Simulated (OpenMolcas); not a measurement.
# Ni³⁺ with 6 ligands (fluoride): CASSCF and CASPT2 levels and susceptibility, part 2 of 2

Which state of Ni³⁺ lies lowest among these ligands, how large is the field, and what χT follows?

OpenMolcas 26.06; ANO-RCC-VDZP, DKH2, active space 7 electrons in 5 orbitals (3d), orbitals: per spin and parity. Surroundings: 6 ligands (fluoride) in tetragonal octahedron coordination (D4h) at 1.98 Å, the axial distance 1.841 Å. A charge of +0.5 e stands 3.2 Å behind each ligand. Ligand basis ANO-RCC-VDZP. The steps go on from the part before.

## Step 6: CASPT2: IPEA 0.25, sigma2 regulariser 0.3 (closed shells correlated: 3s 3p of the metal, with ligand shells; the Frozen line counts the rest)

Contents of a.inp:

```
>>> COPY JOB001 $Project.JobIph
&CASPT2
Multistate=10 1 2 3 4 5 6 7 8 9 10
NoMult
Frozen=5 6
IPEA=0.25
Sig2=0.3
MaxIter=60
WThr=0.0 0.3 0.05
PrWF=0.5
NoMix
>>> COPY JOB002 $Project.JobIph
&CASPT2
Multistate=40 1 2 3 4 5 6 7 8 9 10 11 12 13 14 15 16 17 18 19 20 21 22
23 24 25 26 27 28 29 30 31 32 33 34 35 36 37 38 39 40
NoMult
Frozen=5 6
IPEA=0.25
Sig2=0.3
MaxIter=60
WThr=0.0 0.3 0.05
PrWF=0.5
NoMix
```

What it wrote, cut to the lines that bear on the results:

```text
[...]
      Active orbitals                            5   0
[...]
      E2 (Variational):          -1.7698332616
      Total energy:           -2118.9602131358
[...]
::    CASPT2 Root  1     Total energy:  -2118.96021314
::    CASPT2 Root  2     Total energy:  -2118.96021327
[...]
::    CASPT2 Root 27     Total energy:  -2118.76715615
::    CASPT2 Root 28     Total energy:  -2118.76180779
::    CASPT2 Root 29     Total energy:  -2118.78268143
::    CASPT2 Root 30     Total energy:  -2118.78268144
```

This run took 1.8 min in all on 1 thread of Arm Neoverse V2, shared host.

SS-CASPT2: lowest energy less the reference's lowest, -1.7698 hartree; reference weights 0.689 to 0.717.

Spin-free states, with their symmetry labels:

```csv
state,degeneracy,E (cm-1),free-ion L (%)
4E,2,0,F (97)
4A2,1,1094,F (98)
2B1,1,1207,G (60)
2A1,1,5948,G (62)
4E,2,12246,F (99)
2E,2,12616,G (72)
2B2,1,12766,G (67)
2E,2,13611,G (84)
4B2,1,15109,F (100)
2A2,1,15354,G (71)
2E,2,16390,P (53)
2A2,1,17093,P (56)
4A2,1,24082,P (98)
2E,2,24412,H (57)
2A1,1,24959,G (98)
4B1,1,27174,F (100)
2B2,1,28311,H (61)
4E,2,29356,P (96)
2E,2,29920,H (73)
2A2,1,30739,H (68)
2B1,1,30985,H (63)
2A1,1,32528,H (63)
2B2,1,34601,D (64)
2E,2,35371,D (62)
```

With spin-orbit coupling:

```csv
E (cm-1),Degeneracy,Label,2S+1,g
0,2,E1/2,4,1.72 1.72 8.60
430,2,E1/2,4,0.65 0.65 3.90
530,2,E3/2,4,1.41 3.39 3.39
1050,2,E3/2,4,1.61 3.38 3.38
1860,2,E1/2,4,1.51 3.25 3.25
1980,2,E3/2,4,0.24 0.24 4.69
2570,2,E3/2,2,2.03 2.03 2.33
6840,2,E1/2,2,1.94 2.31 2.31
12240,2,E3/2,4,1.14 3.41 3.41
12630,2,E1/2,4,1.29 1.29 3.12
12920,2,E3/2,4,1.51 2.99 2.99
12990,2,E1/2,4,1.12 1.12 5.85
13100,2,E1/2,2,0.54 0.54 4.20
13360,2,E3/2,2,0.41 0.41 1.17
14270,2,E3/2,2,2.00 2.00 2.38
14680,2,E3/2,2,0.53 0.61 0.61
14740,2,E1/2,2,0.26 0.26 2.26
16080,2,E1/2,4,0.94 0.94 3.70
16100,2,E3/2,4,1.97 3.22 3.22
16300,2,E1/2,2,0.36 1.04 1.04
16920,2,E1/2,2,1.15 1.78 1.78
17230,2,E3/2,2,0.33 0.33 2.55
18030,2,E1/2,2,0.06 0.06 1.62
24700,2,E3/2,2,0.14 0.14 3.51
```

Powder χT (cm³ K/mol): 2.51 at 2 K, 2.52 at 5 K, 2.54 at 10 K, 2.59 at 20 K, 2.72 at 50 K, 2.94 at 100 K, 3.12 at 150 K, 3.23 at 200 K, 3.29 at 250 K, 3.31 at 300 K.

## Step 7: CASPT2: IPEA 0.25, imaginary shift 0.1 (closed shells correlated: 3s 3p of the metal, with ligand shells; the Frozen line counts the rest)

Edit a.inp of step 6 so:

```diff
@@ -6,3 +6,3 @@
 IPEA=0.25
-Sig2=0.3
+Imaginary=0.1
 MaxIter=60
@@ -18,3 +18,3 @@
 IPEA=0.25
-Sig2=0.3
+Imaginary=0.1
 MaxIter=60
```

The run is started by

```
$ OMP_NUM_THREADS=1 MOLCAS_MEM=2457 MOLCAS_PROJECT=a pymolcas a.inp > a.log
```

What it wrote, cut to the lines that bear on the results:

```text
[...]
      Active orbitals                            5   0
[...]
      E2 (Variational):          -1.7706482283
      Total energy:           -2118.9610281025
[...]
::    CASPT2 Root  1     Total energy:  -2118.96102810
::    CASPT2 Root  2     Total energy:  -2118.96102818
[...]
::    CASPT2 Root 27     Total energy:  -2118.76941978
::    CASPT2 Root 28     Total energy:  -2118.76357655
::    CASPT2 Root 29     Total energy:  -2118.78966083
::    CASPT2 Root 30     Total energy:  -2118.78966118
```

This run took 2.6 min in all on 1 thread of Arm Neoverse V2, shared host.

Diagnosis: The equations converged, but the reference weight falls to 0.48 for one root against 0.72 for the best: an intruder state spoils these energies, so they are left out of the comparison.

## Step 8: The methods side by side

A. CASSCF
B. SS-CASPT2, IPEA 0.25, sigma2 regulariser 0.3 (closed shells correlated: 3s 3p of the metal, with ligand shells; the Frozen line counts the rest)

```csv
method,ground state,first state of that spin (cm-1),first gap with spin-orbit (cm-1),χT at 300 K
A,4E,4A2 577.7,423.4,3.50
B,4E,4A2 1094,431.9,3.31
```

## Step 9: Outcome

This closing draws on all 2 parts.

```
                                            quantity                                                                                                                                             value
                                              method  SS-CASPT2, IPEA 0.25, sigma2 regulariser 0.3 (closed shells correlated: 3s 3p of the metal, with ligand shells; the Frozen line counts the rest)
                              spin-free ground state                                                                                                                    4E, 2-fold in its orbital part
first state of the same spin within the active space                                                                                                                                  4A2 at 1090 cm⁻¹
                                        lowest level                                                                                                                 2-fold E1/2, g = 1.72, 1.72, 8.60
                                          next level                                                                                                                                        431.9 cm⁻¹
                                         χT at 300 K                                                                                                                                    3.31 cm³ K/mol
                           effective moment at 300 K                                                                                                                                           5.15 μB
```

Cost by method:

```csv
method,time of its own steps,time with the reference
A. CASSCF,16 s,16 s
"B. SS-CASPT2, IPEA 0.25, sigma2 regulariser 0.3, +3s 3p",1.8 min,2.1 min
```

Times are of one thread on a shared host.

In words: The spin-free ground state (4E) comes to 97 % from free-ion F terms and keeps the highest spin of the shell. χT at 300 K is 3.31, against 1.88 cm³ K/mol for the spin alone, so orbital moment adds to it. An active space of the d shell alone favours high spin; real ions in strong fields can be low spin. With metal d orbitals alone active, the gaps between spin states are rough; where two lie within a few thousand cm-1, their order is open. With one d shell, CASPT2 may overshoot the field of a late 3d ion.
